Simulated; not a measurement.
# BPd: optical response, part 3 of 3

Aim: for BPd, find the equilibrium cell, relax to small forces and stress, compute the optical spectrum and derive Seebeck coefficients and conductivity over τ.

DFT PBEsol, scalar-relativistic, plane waves, PAW. The steps go on from the part before. The cell was made up by rule, so the compound may not exist in this form.

### Step 4. The relaxation

File input.yaml:

```yaml
crystal:
  lattice:
    - [2.7444432484, 0.0, 0.0]
    - [0.0, 2.7444432484, 0.0]
    - [0.0, 0.0, 2.7444432484]
  atoms:
    - { symbol: B, position: [0.5, 0.5, 0.5] }
    - { symbol: Pd, position: [0.0, 0.0, 0.0] }
basis:
  ecutwfc: 420
kpoints:
  mp_grid: { grid: [16, 16, 16] }
hamiltonian:
  xc: pbesol
scf:
  occupations: { method: gaussian, width: 0.1 }
output:
  forces: true
  stress: true
  eigenvalues: true
relax:
  adjacent_minimum: "off"
  f_tol: 0.005
  max_steps: 80
  cell: { stress_tol: 0.05 }
```

Standard output, cut to the lines that bear on the results:

```text
Warning: RAYON_NUM_THREADS=1 ignored (pool sized by the plan → 1); use --threads N
[...]
Pseudopotentials: kind: paw
Pseudopotential: B, paw, valence charge 3, recommended cutoff 420 eV (normal), B.paw
Pseudopotential: Pd, paw, valence charge 18, recommended cutoff 420 eV (normal), Pd.paw
Functional definition: PBEsol
[...]
Crystal: 2 atoms, lattice volume = 20.671 Å³
[...]
  F+E_penalty+E_count = -7058.41017819 eV   max|allowed force component| = 2.465e-31 eV/Å   (the final SCF, on the basis selected at the relaxed cell)
  cell:  # Å, volume = 20.6525 Å³
    - [2.7436235381878564, -8.024708101613482e-36, 8.024708101613482e-36]
    - [-1.6049416203226965e-35, 2.7436235381878564, 0.0]
    - [0.0, 0.0, 2.7436235381878564]
  atoms:
    - { symbol: B, position: [0.5, 0.5, 0.5] }
    - { symbol: Pd, position: [-6.28363963558109e-89, -6.853087461043888e-38, -4.5687249740292584e-38] }
```

Wall time 8.2 s (1 thread of an Arm CPU, shared host); peak memory 0.33 GiB.

The steps of the relaxation:

| step | energy from step 1 (eV/cell) | largest force component (eV/Å) | pressure (GPa) | volume (Å³) |
| --- | --- | --- | --- | --- |
| 1 | 0.0000 | 0.0000 | -0.19 | 20.67 |
| 2 | 0.0000 | 0.0000 | 0.04 | 20.65 |
| 3 | 0.0000 | 0.0000 | 0.04 | 20.65 |

Step 1 is the start. Step 3 repeats the geometry before it on a plane-wave basis chosen anew for that cell, so its energy need not be comparable with the rows above.

|  | before | after | change |
| --- | --- | --- | --- |
| a (Å) | 2.744 | 2.744 | 0.0 % |
| b (Å) | 2.744 | 2.744 | 0.0 % |
| c (Å) | 2.744 | 2.744 | 0.0 % |
| volume (Å³/atom) | 10.34 | 10.33 | -0.1 % |
| shortest distance (Å) | 2.377 | 2.376 | 0.0 % |
| space group (0.01 Å) | Pm-3m | Pm-3m | same |

Forces and stress were held to the start's 48 operations: a distortion of lower symmetry was not tested.

The cell was built by a swap of Sc by B in ScPd; it need not be the stable form of this composition.

### Step 5. Relaxing to 0.001 eV/Å, with the smearing for a metal

Response runs need a geometry at rest under their own mesh and occupations; hence this stricter relaxation.

File input.yaml:

```yaml
crystal:
  lattice:
    - [2.7436235382, 0.0, 0.0]
    - [0.0, 2.7436235382, 0.0]
    - [0.0, 0.0, 2.7436235382]
  atoms:
    - { symbol: B, position: [0.5, 0.5, 0.5] }
    - { symbol: Pd, position: [0.0, 0.0, 0.0] }
basis:
  ecutwfc: 420
kpoints:
  mp_grid: { grid: [16, 16, 16] }
hamiltonian:
  xc: pbesol
scf:
  occupations: { method: fermi_dirac, width: 0.15 }
output:
  forces: true
  stress: true
  eigenvalues: true
relax:
  adjacent_minimum: "off"
  f_tol: 0.001
  max_steps: 60
  cell: { stress_tol: 0.01 }
```

Standard output, cut to the lines that bear on the results:

```text
Warning: RAYON_NUM_THREADS=1 ignored (pool sized by the plan → 1); use --threads N
[...]
[... 4 set-up lines as earlier in the session ...]
[...]
Crystal: 2 atoms, lattice volume = 20.653 Å³
[...]
  F+E_penalty+E_count = -7058.44549276 eV   max|allowed force component| = 1.397e-31 eV/Å   (the final SCF, on the basis selected at the relaxed cell)
  cell:  # Å, volume = 20.6664 Å³
    - [2.7442387677059075, 1.925929944387236e-34, 0.0]
    - [1.925929944387236e-34, 2.7442387677059075, -3.209883240645393e-35]
    - [0.0, -3.209883240645393e-35, 2.7442387677059075]
  atoms:
    - { symbol: B, position: [0.5, 0.5, 0.5] }
    - { symbol: Pd, position: [-1.0910740608630267e-49, -1.2988976915036031e-51, -1.1425224920799521e-38] }
```

Run time: 10 s. Hardware: 1 thread of an Arm CPU, shared host; peak memory 0.33 GiB.

Relaxation path:

```csv
step,E - E(step 1) (eV/cell),largest force component (eV/Å),pressure (GPa),volume (Å³)
1,0.0000,0.0000,0.17,20.65
2,0.0000,0.0000,-0.03,20.67
3,0.0000,0.0000,0.00,20.67
4,0.0000,0.0000,0.00,20.67
```

Step 1 is the start. Step 4 repeats the geometry before it on a plane-wave basis chosen anew for that cell, so its energy need not be comparable with the rows above.

|  | before | after | change |
| --- | --- | --- | --- |
| a (Å) | 2.744 | 2.744 | 0.0 % |
| b (Å) | 2.744 | 2.744 | 0.0 % |
| c (Å) | 2.744 | 2.744 | 0.0 % |
| volume (Å³/atom) | 10.33 | 10.33 | +0.1 % |
| shortest distance (Å) | 2.376 | 2.377 | 0.0 % |
| space group (0.01 Å) | Pm-3m | Pm-3m | same |

Forces and stress were held to the start's 48 operations: a distortion of lower symmetry was not tested.

### Step 6. Dielectric function

File input.yaml:

```yaml
crystal:
  lattice:
    - [2.7442387677, 0.0, 0.0]
    - [0.0, 2.7442387677, 0.0]
    - [0.0, 0.0, 2.7442387677]
  atoms:
    - { symbol: B, position: [0.5, 0.5, 0.5] }
    - { symbol: Pd, position: [0.0, 0.0, 0.0] }
basis:
  ecutwfc: 420
kpoints:
  mp_grid: { grid: [16, 16, 16] }
hamiltonian:
  xc: pbesol
scf:
  occupations: { method: fermi_dirac, width: 0.15 }
  n_extra_bands: 12
output:
  eigenvalues: true
  optics: { e_range: [0, 14], sigma: 0.1, nscf_kmesh: { grid: [24, 24, 24] } }
checkpoint:
  read: start.run
  write: ck
  compress: false
  write_wavefunctions: false
  write_every: 100000
```

Standard output:

```text
Warning: checkpoint.read: basis.xc_grid differs: saved 2, current 1 (points along each axis for each point of the dense box; where the key is left out runs that use forces, runs that use the stress, dielectric runs by a finite field, finite-displacement phonons, runs of phonons.displacement_patterns under a GGA or a meta-GGA, phonons by method: dfpt, dielectric runs by the response, runs on support functions, runs on PAW files under a meta-GGA or a hybrid on one, runs at kind: all_electron or under a hybrid on a GGA, runs under a text's formulas of a gradient, and runs on PAW files that evaluate rPW86 or Becke's exchange or LYP's correlation can take a finer level, which can go by the root key accuracy; a number is taken as typed: the saved number, typed, holds this deck to the state's level, where the deck is accepted there); the SCF iterates at this deck's level from the saved density; a trajectory continued from that state goes on on another energy surface; basis.xc_grid: 2, typed and accepted, keeps it on the saved one
Warning: RAYON_NUM_THREADS=1 ignored (pool sized by the plan → 1); use --threads N
scf.n_extra_bands = 12 over 11 filled bands (N_el = 21.0): the run solves 23 bands
[... 7 set-up lines as earlier in the session ...]
Crystal: 2 atoms, lattice volume = 20.666 Å³
Basis set: ecut = 420 eV, 437 PW (Γ)
Bands: 23, of which v1, the nominal top of the filled ones, is band 11 counted from 1 (10 counted from 0)
[... 1 set-up line as earlier in the session ...]
Space group: Pm-3m (ITA 221), of the structure as read, at distance tolerance 2.7e-5 Å
k-points: 165 of 4096
[... 7 set-up lines as earlier in the session ...]
Initial density: read from a saved state, or passed on in memory by an earlier SCF of this step, an earlier step, the calling program or the single point that the run made first
[... 2 set-up lines as earlier in the session ...]
iter 1 solved again at ethr=3.60e-8 eV; its pass at ethr=3.10e-3 eV (dr2=7.55e-6 eV) is discarded
SCF iter   1: F=—  HF=-7058.445492 eV  |F-HF|=—  |Δ(HF+E_count)|=         —  Δρ=2.13e-7  dr2=3.39e-12  ethr=3.60e-8  ⟨swp⟩=2.3  Hψ=25983  notcnv=0
eigensolver tolerance schedule: the retry pair's looser diagonalisation over-reported the residual by 2224653.07 of it (diagonalisation noise at an unbounded share of the residual, at the tolerance the schedule requests for it); recorded, not acted on — ethr = c·dr2/N_el stays at c = 1.0e-1
preconditioner: auto → none  [metal: Δε(μ)=0.022 eV  Ē_g=22.056 eV  σ=0.150 eV  W_gap=0.04  n_scr=6 (ndim 8)  ℏωp=29.5 eV  f_vac=0.000  D(μ)=1.01/eV (n_scr^D=6)]
SCF iter   2: F=—  HF=-7058.445493 eV  |F-HF|=—  |Δ(HF+E_count)|=   1.40e-6  Δρ=1.36e-7  dr2=1.70e-12  ethr=1.00e-12  ⟨swp⟩=2.8  Hψ=6056  notcnv=0
iter 3 did not close the SCF: its close was put off for the readings that it lacked (scf_convergence_deferred on its scf_iter line)
SCF iter   3: F=-7058.445493 eV  HF=-7058.445493 eV  |F-HF|=0.00e0  |Δ(HF+E_count)|=  1.82e-12  Δρ=7.12e-8  dr2=3.51e-13  ethr=1.00e-12  ⟨swp⟩=1.0  Hψ=3795  notcnv=0
iter 4 did not close the SCF: its close was put off for the readings that it lacked (scf_convergence_deferred on its scf_iter line)
SCF iter   4: F=-7058.445493 eV  HF=-7058.445493 eV  |F-HF|=9.09e-13  |Δ(HF+E_count)|=    0.00e0  Δρ=6.76e-9  dr2=3.12e-15  ethr=1.00e-12  ⟨swp⟩=1.0  Hψ=3795  notcnv=0
iter 5 did not close the SCF: its close was put off for the readings that it lacked (scf_convergence_deferred on its scf_iter line)
SCF iter   5: F=-7058.445493 eV  HF=-7058.445493 eV  |F-HF|=0.00e0  |Δ(HF+E_count)|=  1.82e-12  Δρ=5.01e-9  dr2=9.90e-16  ethr=1.00e-12  ⟨swp⟩=1.0  Hψ=3795  notcnv=0
iter 6 did not close the SCF: its close was put off for the readings that it lacked (scf_convergence_deferred on its scf_iter line)
SCF iter   6: F=-7058.445493 eV  HF=-7058.445493 eV  |F-HF|=9.09e-13  |Δ(HF+E_count)|=  9.09e-13  Δρ=2.05e-9  dr2=1.80e-16  ethr=1.00e-12  ⟨swp⟩=1.0  Hψ=3795  notcnv=0
SCF iter   7: F=-7058.445493 eV  HF=-7058.445493 eV  |F-HF|=0.00e0  |Δ(HF+E_count)|=  9.09e-13  Δρ=5.14e-10  dr2=1.08e-17  ethr=1.00e-12  ⟨swp⟩=1.0  Hψ=8250  notcnv=0
SCF 1 converged in 7 iterations: F = -7058.445493 eV  dr2 = 1.08e-17
NSCF: frozen V_eff on 455 k-points
Optics k sum: 0 of 455 k-points
[...]
SCF converged after 7 iterations
Free energy (F): -7058.445493 eV
Harris-Foulkes:  -7058.445493 eV  (|F-HF|=0.00e0)
Internal energy: -7058.370652 eV  (E = F + TS)
E sigma→0 (E₀):  -7058.408073 eV
Entropy (-TS):   -0.074841 eV (-37.421 meV/atom)
Fermi energy:    19.193772 eV
--- Per-component energies (eV) ---
  E_band       = -141.055516
  E_kinetic    = 557.792842
  E_local      = -2014.427879  (includes V_loc(G=0)·N_el)
  E_nonlocal   = 230.285069
  E_hartree    = 832.963206
  E_xc         = -199.546619
  E_vxc        = -249.233288  (∫ρ·V_xc dr)
  E_paw        = -3759.682940  (= ΣΔE_a)
  E_vpaw       = -331.398860  (= ΣTr[D̂ρ^β])
  E_aug_tail   = 0.000188  (compensation charges beyond the density's cutoff)
  E_ewald      = -2706.071754
  E_core_change = 0.317235  (= ΣΔE_core)
  E_smearing   = -0.074841  (= −TS)
  E_closure    = -0.000000  (closes the sum)
  Σ components = -7058.445493   (vs F -7058.445493, Δ=0.00e0)
--- Band table (eV; the first three rows and the last of 165) ---
  k-point 0: bands = ["-66.4714", "-32.1158", "-32.1158", "-32.1158", "6.5391", "12.9852", "12.9852", "16.6311", "16.6311", "16.6311", "21.3305", "21.3305", "21.3305", "30.6894", "33.5347", "33.5347", "42.2999", "42.2999", "42.2999", "42.6192", "42.6192", "42.6192", "48.9239"]
  k-point 1: bands = ["-66.4707", "-32.1250", "-32.1150", "-32.1150", "6.6183", "13.0052", "13.0160", "16.5083", "16.5083", "16.6376", "21.0994", "21.5038", "21.5038", "30.7929", "33.3709", "33.7420", "41.7557", "41.7557", "42.1706", "42.6433", "42.7214", "42.7214", "48.6076"]
  k-point 2: bands = ["-66.4685", "-32.1512", "-32.1127", "-32.1127", "6.8525", "13.0627", "13.0895", "16.1943", "16.1943", "16.6560", "20.5117", "21.9677", "21.9677", "30.9957", "32.9256", "34.3262", "40.4243", "40.4243", "41.8389", "42.6953", "43.1849", "43.1849", "47.8720"]
  k-point 164: bands = ["-66.4129", "-32.2998", "-32.2998", "-32.2998", "11.4270", "11.4270", "11.4270", "16.9199", "17.9512", "17.9512", "23.8545", "23.8545", "23.8545", "24.7428", "24.7428", "24.7428", "33.2514", "46.9000", "46.9000", "46.9000", "51.6880", "51.6880", "51.6880"]
```

Run time: 65 s. Hardware: 1 thread of an Arm CPU, shared host; peak memory 0.97 GiB.

This is the independent-particle response: no local fields and no excitons. The Drude term is undamped. The solved bands cover transitions up to 12.0 eV in what follows. From optics.tsv, light polarised along x (all directions alike):

| E (eV) | n | κ | reflectivity | α (10⁵ cm⁻¹) |
| --- | --- | --- | --- | --- |
| 0.5 | 3.12 | 15.34 | 0.95 | 7.77 |
| 1.0 | 1.15 | 8.30 | 0.94 | 8.41 |
| 1.5 | 0.77 | 5.03 | 0.89 | 7.64 |
| 2.0 | 1.04 | 3.17 | 0.71 | 6.43 |
| 2.5 | 1.61 | 2.22 | 0.45 | 5.63 |
| 3.0 | 2.05 | 1.99 | 0.38 | 6.05 |
| 3.5 | 2.01 | 1.95 | 0.37 | 6.91 |
| 4.0 | 2.21 | 1.81 | 0.35 | 7.34 |
| 4.5 | 2.10 | 1.79 | 0.34 | 8.17 |
| 5.0 | 1.96 | 1.64 | 0.32 | 8.31 |
| 5.5 | 1.97 | 1.28 | 0.25 | 7.15 |
| 6.0 | 2.52 | 1.03 | 0.25 | 6.29 |
| 6.5 | 2.87 | 1.64 | 0.35 | 10.82 |
| 7.0 | 2.72 | 2.20 | 0.42 | 15.62 |
| 7.5 | 2.27 | 2.37 | 0.44 | 18.02 |
| 8.0 | 1.99 | 2.44 | 0.47 | 19.80 |
| 8.5 | 1.31 | 2.71 | 0.59 | 23.33 |
| 9.0 | 1.06 | 2.22 | 0.54 | 20.26 |
| 9.5 | 0.91 | 1.93 | 0.51 | 18.59 |
| 10.0 | 0.90 | 1.66 | 0.44 | 16.84 |
| 10.5 | 0.94 | 1.51 | 0.38 | 16.09 |
| 11.0 | 0.88 | 1.42 | 0.37 | 15.80 |
| 11.5 | 0.89 | 1.26 | 0.31 | 14.66 |
| 12.0 | 0.95 | 1.11 | 0.25 | 13.56 |

### Step 7. Band transport

input.yaml: that of step 6 with these lines changed.

```diff
@@ -16,6 +16,5 @@
   occupations: { method: fermi_dirac, width: 0.15 }
-  n_extra_bands: 12
 output:
   eigenvalues: true
-  optics: { e_range: [0, 14], sigma: 0.1, nscf_kmesh: { grid: [24, 24, 24] } }
+  states_by_energy: {}
 checkpoint:
```

Standard output:

```text
Warning: checkpoint.read: basis.xc_grid differs: saved 2, current 1 (points along each axis for each point of the dense box; where the key is left out runs that use forces, runs that use the stress, dielectric runs by a finite field, finite-displacement phonons, runs of phonons.displacement_patterns under a GGA or a meta-GGA, phonons by method: dfpt, dielectric runs by the response, runs on support functions, runs on PAW files under a meta-GGA or a hybrid on one, runs at kind: all_electron or under a hybrid on a GGA, runs under a text's formulas of a gradient, and runs on PAW files that evaluate rPW86 or Becke's exchange or LYP's correlation can take a finer level, which can go by the root key accuracy; a number is taken as typed: the saved number, typed, holds this deck to the state's level, where the deck is accepted there); the SCF iterates at this deck's level from the saved density; a trajectory continued from that state goes on on another energy surface; basis.xc_grid: 2, typed and accepted, keeps it on the saved one
Warning: RAYON_NUM_THREADS=1 ignored (pool sized by the plan → 1); use --threads N
[... 7 set-up lines as earlier in the session ...]
Crystal: 2 atoms, lattice volume = 20.666 Å³
Basis set: ecut = 420 eV, 437 PW (Γ)
Bands: 15, of which v1, the nominal top of the filled ones, is band 11 counted from 1 (10 counted from 0)
[... 2 set-up lines as earlier in the session ...]
k-points: 165 of 4096
[... 10 set-up lines as earlier in the session ...]
iter 1 solved again at ethr=1.05e-8 eV; its pass at ethr=3.10e-3 eV (dr2=2.21e-6 eV) is discarded
SCF iter   1: F=—  HF=-7058.445493 eV  |F-HF|=—  |Δ(HF+E_count)|=         —  Δρ=1.67e-7  dr2=2.27e-12  ethr=1.05e-8  ⟨swp⟩=2.8  Hψ=18959  notcnv=0
eigensolver tolerance schedule: the retry pair's looser diagonalisation over-reported the residual by 974642.94 of it (diagonalisation noise at an unbounded share of the residual, at the tolerance the schedule requests for it); recorded, not acted on — ethr = c·dr2/N_el stays at c = 1.0e-1
preconditioner: auto → none  [metal: Δε(μ)=0.022 eV  Ē_g=11.599 eV  σ=0.150 eV  W_gap=0.04  n_scr=6 (ndim 8)  ℏωp=29.5 eV  f_vac=0.000  D(μ)=1.01/eV (n_scr^D=6)]
iter 2 did not close the SCF: its close was put off for the readings that it lacked (scf_convergence_deferred on its scf_iter line)
SCF iter   2: F=-7058.445493 eV  HF=-7058.445493 eV  |F-HF|=0.00e0  |Δ(HF+E_count)|=   1.22e-9  Δρ=1.05e-7  dr2=1.04e-12  ethr=1.00e-12  ⟨swp⟩=2.6  Hψ=4388  notcnv=0
iter 3 did not close the SCF: its close was put off for the readings that it lacked (scf_convergence_deferred on its scf_iter line)
SCF iter   3: F=-7058.445493 eV  HF=-7058.445493 eV  |F-HF|=3.64e-12  |Δ(HF+E_count)|=  1.82e-12  Δρ=4.62e-8  dr2=1.68e-13  ethr=1.00e-12  ⟨swp⟩=1.0  Hψ=2475  notcnv=0
iter 4 did not close the SCF: its close was put off for the readings that it lacked (scf_convergence_deferred on its scf_iter line)
SCF iter   4: F=-7058.445493 eV  HF=-7058.445493 eV  |F-HF|=0.00e0  |Δ(HF+E_count)|=  1.82e-12  Δρ=5.00e-9  dr2=4.52e-15  ethr=1.00e-12  ⟨swp⟩=1.0  Hψ=2475  notcnv=0
iter 5 did not close the SCF: its close was put off for the readings that it lacked (scf_convergence_deferred on its scf_iter line)
SCF iter   5: F=-7058.445493 eV  HF=-7058.445493 eV  |F-HF|=1.82e-12  |Δ(HF+E_count)|=  1.82e-12  Δρ=8.65e-10  dr2=5.36e-17  ethr=1.00e-12  ⟨swp⟩=1.0  Hψ=2475  notcnv=0
SCF iter   6: F=-7058.445493 eV  HF=-7058.445493 eV  |F-HF|=2.73e-12  |Δ(HF+E_count)|=  9.09e-13  Δρ=3.95e-10  dr2=1.36e-17  ethr=1.00e-12  ⟨swp⟩=1.0  Hψ=5610  notcnv=0
SCF 1 converged in 6 iterations: F = -7058.445493 eV  dr2 = 1.36e-17
NSCF: frozen V_eff on 8 k-points
SCF converged after 6 iterations
Free energy (F): -7058.445493 eV
Harris-Foulkes:  -7058.445493 eV  (|F-HF|=2.73e-12)
Internal energy: -7058.370652 eV  (E = F + TS)
E sigma→0 (E₀):  -7058.408073 eV
Entropy (-TS):   -0.074841 eV (-37.421 meV/atom)
Fermi energy:    19.193772 eV
--- Per-component energies (eV) ---
  E_band       = -141.055516
  E_kinetic    = 557.792842
  E_local      = -2014.427879  (includes V_loc(G=0)·N_el)
  E_nonlocal   = 230.285069
  E_hartree    = 832.963206
  E_xc         = -199.546619
  E_vxc        = -249.233288  (∫ρ·V_xc dr)
  E_paw        = -3759.682940  (= ΣΔE_a)
  E_vpaw       = -331.398860  (= ΣTr[D̂ρ^β])
  E_aug_tail   = 0.000188  (compensation charges beyond the density's cutoff)
  E_ewald      = -2706.071754
  E_core_change = 0.317235  (= ΣΔE_core)
  E_smearing   = -0.074841  (= −TS)
  E_closure    = -0.000000  (closes the sum)
  Σ components = -7058.445493   (vs F -7058.445493, Δ=0.00e0)
--- Band table (eV; the first three rows and the last of 165) ---
  k-point 0: bands = ["-66.4714", "-32.1158", "-32.1158", "-32.1158", "6.5391", "12.9852", "12.9852", "16.6311", "16.6311", "16.6311", "21.3305", "21.3305", "21.3305", "30.6894", "33.5347"]
  k-point 1: bands = ["-66.4707", "-32.1250", "-32.1150", "-32.1150", "6.6183", "13.0052", "13.0160", "16.5083", "16.5083", "16.6376", "21.0994", "21.5038", "21.5038", "30.7929", "33.3709"]
  k-point 2: bands = ["-66.4685", "-32.1512", "-32.1127", "-32.1127", "6.8525", "13.0627", "13.0895", "16.1943", "16.1943", "16.6560", "20.5117", "21.9677", "21.9677", "30.9957", "32.9256"]
  k-point 164: bands = ["-66.4129", "-32.2998", "-32.2998", "-32.2998", "11.4270", "11.4270", "11.4270", "16.9199", "17.9512", "17.9512", "23.8545", "23.8545", "23.8545", "24.7428", "24.7428"]
```

Wall time 56 s (1 thread of an Arm CPU, shared host); peak memory 0.74 GiB.

From states_by_energy.tsv, Boltzmann transport with a constant relaxation time and rigid bands; the chemical potential follows from the electron count.

| T (K) | S xx, yy, zz (μV/K) | σ/τ xx, yy, zz (10²⁰/(Ω·m·s)) | plasma energy (eV) |
| --- | --- | --- | --- |
| 300 | -10.5, -10.5, -10.5 | 11.2, 11.2, 11.2 | 7.42, 7.42, 7.42 |
| 600 | -19.3, -19.3, -19.3 | 11.3, 11.3, 11.3 | 7.44, 7.44, 7.44 |
| 900 | -25.1, -25.1, -25.1 | 11.4, 11.4, 11.4 | 7.46, 7.46, 7.46 |

### Step 8. Summary of results

The summary covers parts 1 to 3. Changes of volume or cell count from the first structure of part 1.

| quantity | value |
| --- | --- |
| relaxed cell | a = 2.744 Å, b = 2.744 Å, c = 2.744 Å, α = 90.00°, β = 90.00°, γ = 90.00° |
| space group (0.01 Å) | Pm-3m (No. 221) |
| volume | 10.33 Å³/atom |
| formation energy (elements from runs with the same settings, not shown) | +0.46 eV/atom |
| highest peak of ε₂ (x) above 0.3 eV | 116.5 at 0.4 eV |
| reflectivity at 2.2 eV (x) | 0.59 |
| plasma energy from the transport run at 300 K | 7.42 eV |
| states at the chemical potential | 0.91 per eV per cell |

What this shows: The conductivity over τ is alike along the three axes. κe/(σT) is 2.45×10⁻⁸ W·Ω/K², against 2.44 for the Wiedemann–Franz law. For a metal these values are sensitive to the k mesh.
